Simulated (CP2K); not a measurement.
**MNDO run of AlClOF (SMILES [O][Al]([F])[Cl])**

Aim: the vertical doublet–quartet gap of AlClOF at MNDO, from 2 runs. 

Program for the calculation: CP2K 2026.2.

5 further runs of the same task are left out: 5 set aside as unsound or not needed.

**1. The molecule**

AlClOF has 4 atoms, charge 0, and is taken as a doublet. SMILES: `[O][Al]([F])[Cl]`. The coordinates come from a PBE0-D4/def2-TZVP relaxation.

Bond lengths: O1–Al2 1.724 Å, Al2–F3 1.632 Å, Al2–Cl4 2.063 Å. Angles: O1–Al2–F3 118.6°, O1–Al2–Cl4 118.4°, F3–Al2–Cl4 122.9°.

**2. Energy and forces at MNDO**

molecule.xyz

```xyz
4

O      0.993300     0.591700     1.294800
Al     0.061900    -0.095200     0.016700
F      0.278100    -1.671200    -0.348900
Cl    -1.277700     1.114400    -0.982900
```

qs.inp

```
&GLOBAL
 PROJECT_NAME qs
 RUN_TYPE ENERGY_FORCE
 PRINT_LEVEL MEDIUM
&END GLOBAL

&FORCE_EVAL
 METHOD QS
 &DFT
  MULTIPLICITY 2
  SPIN_POLARIZED T
  &QS
   METHOD MNDO
   EPS_DEFAULT 1.0E-10
   &SE
    &COULOMB
     CUTOFF [angstrom] 50
     RC_RANGE [angstrom] 0
    &END COULOMB
    &EXCHANGE
     CUTOFF [angstrom] 50
     RC_RANGE [angstrom] 0
    &END EXCHANGE
   &END SE
  &END QS
  &POISSON
   PERIODIC NONE
   POISSON_SOLVER ANALYTIC
  &END POISSON
  &SCF
   SCF_GUESS ATOMIC
   EPS_SCF 1.0E-07
   MAX_SCF 150
   ADDED_MOS 2
   &DIAGONALIZATION
    ALGORITHM STANDARD
   &END DIAGONALIZATION
   &MIXING
    METHOD DIRECT_P_MIXING
    ALPHA 0.4
   &END MIXING
  &END SCF
  &PRINT
   &MOMENTS
    PERIODIC F
    REFERENCE COM
    MAX_MOMENT 1
   &END MOMENTS
   &MO ON
    ENERGIES T
    OCCUPATION_NUMBERS T
    NDIGITS 6
    &EACH
     QS_SCF 0
    &END EACH
    ADD_LAST NUMERIC
   &END MO
   &HIRSHFELD OFF
   &END HIRSHFELD
  &END PRINT
 &END DFT
 &SUBSYS
  &CELL
   ABC 14.3 14.8 14.3
   PERIODIC NONE
  &END CELL
  &TOPOLOGY
   COORD_FILE_NAME molecule.xyz
   COORD_FILE_FORMAT XYZ
   &CENTER_COORDINATES
   &END CENTER_COORDINATES
  &END TOPOLOGY
 &END SUBSYS
 &PRINT
  &FORCES ON
  &END FORCES
 &END PRINT
&END FORCE_EVAL
```

The run is started by

```sh
$ OMP_NUM_THREADS=1 cp2k.psmp -i qs.inp > qs.out 2>&1
```

Log, shortened:

```text
CP2K| version string:                                       CP2K version 2026.2
[...]
 GLOBAL| Method name                                                        CP2K
[...]
 GLOBAL| Run type                                                   ENERGY_FORCE
[...]
                             - Atoms:                                          4
[...]
                             - Spherical basis functions:                     16
[...]
 Number of electrons:                                                         12
[...]
     1 P_Mix/Diag. 0.40E+00    0.0     0.52604661       -41.3919468061 -4.14E+01
[...]
    24 DIIS/Diag.  0.35E-07    0.0     0.00000003       -44.3528455420 -1.21E-13
  *** SCF run converged in    24 steps ***
  Core-core repulsion energy [eV]:                            987.82281860975741
  Core Hamiltonian energy [eV]:                             -2057.00585727079215
  Two-electron integral energy [eV]:                         -275.43853302653281
  Electronic energy [eV]:                                   -2194.72512378405872
  Total energy [eV]:                                        -1206.90230517430132
  Atomic reference energy [eV]:                              1200.26003399912815
  Heat of formation [kcal/mol]:                              -153.17442428350282
[...]
 SE_DIPOLE| Moment [Debye]         -0.31165295       0.23888541      -0.24873326
 SE_DIPOLE| Derivative [a.u.]       0.00000000       0.00000000       0.00000000
 ENERGY| Total FORCE_EVAL ( QS ) energy [hartree]            -44.352845542014258
 FORCES| Atomic forces [hartree/bohr]
 FORCES|   Atom     x               y               z               |f|
 FORCES|      1 -1.15114994E-02 -1.04729543E-02 -1.65535393E-02   2.27204105E-02
 FORCES|      2  1.95177413E-02 -2.55885939E-02  1.15252519E-02   3.41840577E-02
 FORCES|      3 -3.90208967E-03  3.29994755E-02  8.33661913E-03   3.42591726E-02
 FORCES|      4 -4.10415222E-03  3.06207269E-03 -3.30833173E-03   6.09634427E-03
 FORCES| Sum     2.22044605E-16  1.11022302E-16  5.55111512E-17
 FORCES| Total atomic force                                       2.54384052E-16
[...]
```

Run time: 0.24 s. Hardware: 1 thread of Arm Neoverse V2, shared host.

**3. The quartet, same level**

molecule.xyz is that of step 2.

molecule.inp

```
&GLOBAL
  PROJECT molecule
  RUN_TYPE ENERGY_FORCE
  PRINT_LEVEL MEDIUM
&END

&FORCE_EVAL
  METHOD QS
  &DFT
    MULTIPLICITY 4
    LSD T
    &QS
      METHOD MNDO
      EPS_DEFAULT 1.0E-10
      &SE
        &COULOMB
          CUTOFF [angstrom] 50
          RC_RANGE [angstrom] 0
        &END
        &EXCHANGE
          CUTOFF [angstrom] 50
          RC_RANGE [angstrom] 0
        &END
      &END
    &END
    # cluster boundary conditions
    &POISSON
      PERIODIC NONE
      POISSON_SOLVER ANALYTIC
    &END
    &SCF
      SCF_GUESS ATOMIC
      EPS_SCF 1.0E-07
      MAX_SCF 80
      &DIAGONALIZATION
        ALGORITHM STANDARD
      &END
      &MIXING
        METHOD DIRECT_P_MIXING
        ALPHA 0.4
      &END
    &END
    # extra output
    &PRINT
      &MOMENTS
        PERIODIC F
        REFERENCE COM
        MAX_MOMENT 1
      &END
      &MO ON
        ENERGIES T
        OCCUPATION_NUMBERS T
        NDIGITS 6
        &EACH
          QS_SCF 0
        &END
        ADD_LAST NUMERIC
      &END
      &HIRSHFELD OFF
      &END
    &END
  &END
  &SUBSYS
    # vacuum box
    &CELL
      ABC 14.3 14.8 14.3
      PERIODIC NONE
    &END
    &TOPOLOGY
      COORD_FILE_NAME molecule.xyz
      COORD_FILE_FORMAT XYZ
      &CENTER_COORDINATES
      &END
    &END
  &END
  # extra output
  &PRINT
    &FORCES ON
    &END
  &END
&END
```

The run is started by

```sh
$ OMP_NUM_THREADS=1 cp2k.psmp molecule.inp > molecule.out
```

Log, shortened:

```text
CP2K| version string:                                       CP2K version 2026.2
[...]
 GLOBAL| Method name                                                        CP2K
[...]
 GLOBAL| Run type                                                   ENERGY_FORCE
[...]
                             - Atoms:                                          4
[...]
                             - Spherical basis functions:                     16
[...]
 Number of electrons:                                                         13
[...]
     1 P_Mix/Diag. 0.40E+00    0.0     0.58567520       -41.3919468061 -4.14E+01
[...]
    27 DIIS/Diag.  0.33E-07    0.0     0.00000009       -44.2051925077 -3.55E-14
  *** SCF run converged in    27 steps ***
  Core-core repulsion energy [eV]:                            987.82281860975741
  Core Hamiltonian energy [eV]:                             -2022.00723730278582
  Two-electron integral energy [eV]:                         -337.40008617626961
  Electronic energy [eV]:                                   -2190.70728039092091
  Total energy [eV]:                                        -1202.88446178116328
  Atomic reference energy [eV]:                              1200.26003399912815
  Heat of formation [kcal/mol]:                               -60.52074719403227
[...]
 SE_DIPOLE| Moment [Debye]         -3.29723190      -0.09771582      -3.63388185
 SE_DIPOLE| Derivative [a.u.]       0.00000000       0.00000000       0.00000000
 ENERGY| Total FORCE_EVAL ( QS ) energy [hartree]            -44.205192507743085
 FORCES| Atomic forces [hartree/bohr]
 FORCES|   Atom     x               y               z               |f|
 FORCES|      1  4.34200462E-02  2.68165516E-02  5.75962209E-02   7.69529240E-02
 FORCES|      2 -3.39020144E-02 -6.33995633E-02 -6.11752174E-02   9.43994620E-02
 FORCES|      3 -2.06024237E-03  3.09042854E-02  9.54653065E-03   3.24107344E-02
 FORCES|      4 -7.45778945E-03  5.67872628E-03 -5.96753413E-03   1.11120664E-02
 FORCES| Sum     1.66533454E-16  3.33066907E-16 -1.66533454E-16
 FORCES| Total atomic force                                       4.07921987E-16
[...]
```

It took 0.24 s on 1 thread of Arm Neoverse V2, shared host.

**4. What came out**

At MNDO:

| quantity | value |
| --- | --- |
| doublet: total energy | -44.35285 Eh |
| doublet: dipole moment | 0.46 D |
| doublet: HOMO energy (highest over α and β) | -12.45 eV |
| doublet: LUMO energy (lowest over α and β) | -1.32 eV |
| doublet: heat of formation at this unrelaxed shape | -153.2 kcal/mol |
| doublet: largest force on an atom | 1.762 eV/Å |
| quartet: total energy | -44.20519 Eh |
| quartet: dipole moment | 4.91 D |
| quartet: HOMO energy (highest over α and β) | -7.67 eV |
| quartet: heat of formation at this unrelaxed shape | -60.5 kcal/mol |
| quartet: largest force on an atom | 4.854 eV/Å |
| vertical energy of the quartet above the doublet | 4.018 eV |

What this shows: At this shape the quartet lies 4.02 eV (93 kcal/mol) above the doublet. The largest force (doublet) is 1.76 eV/Å: the shape isn't a stationary point for this species at this level.
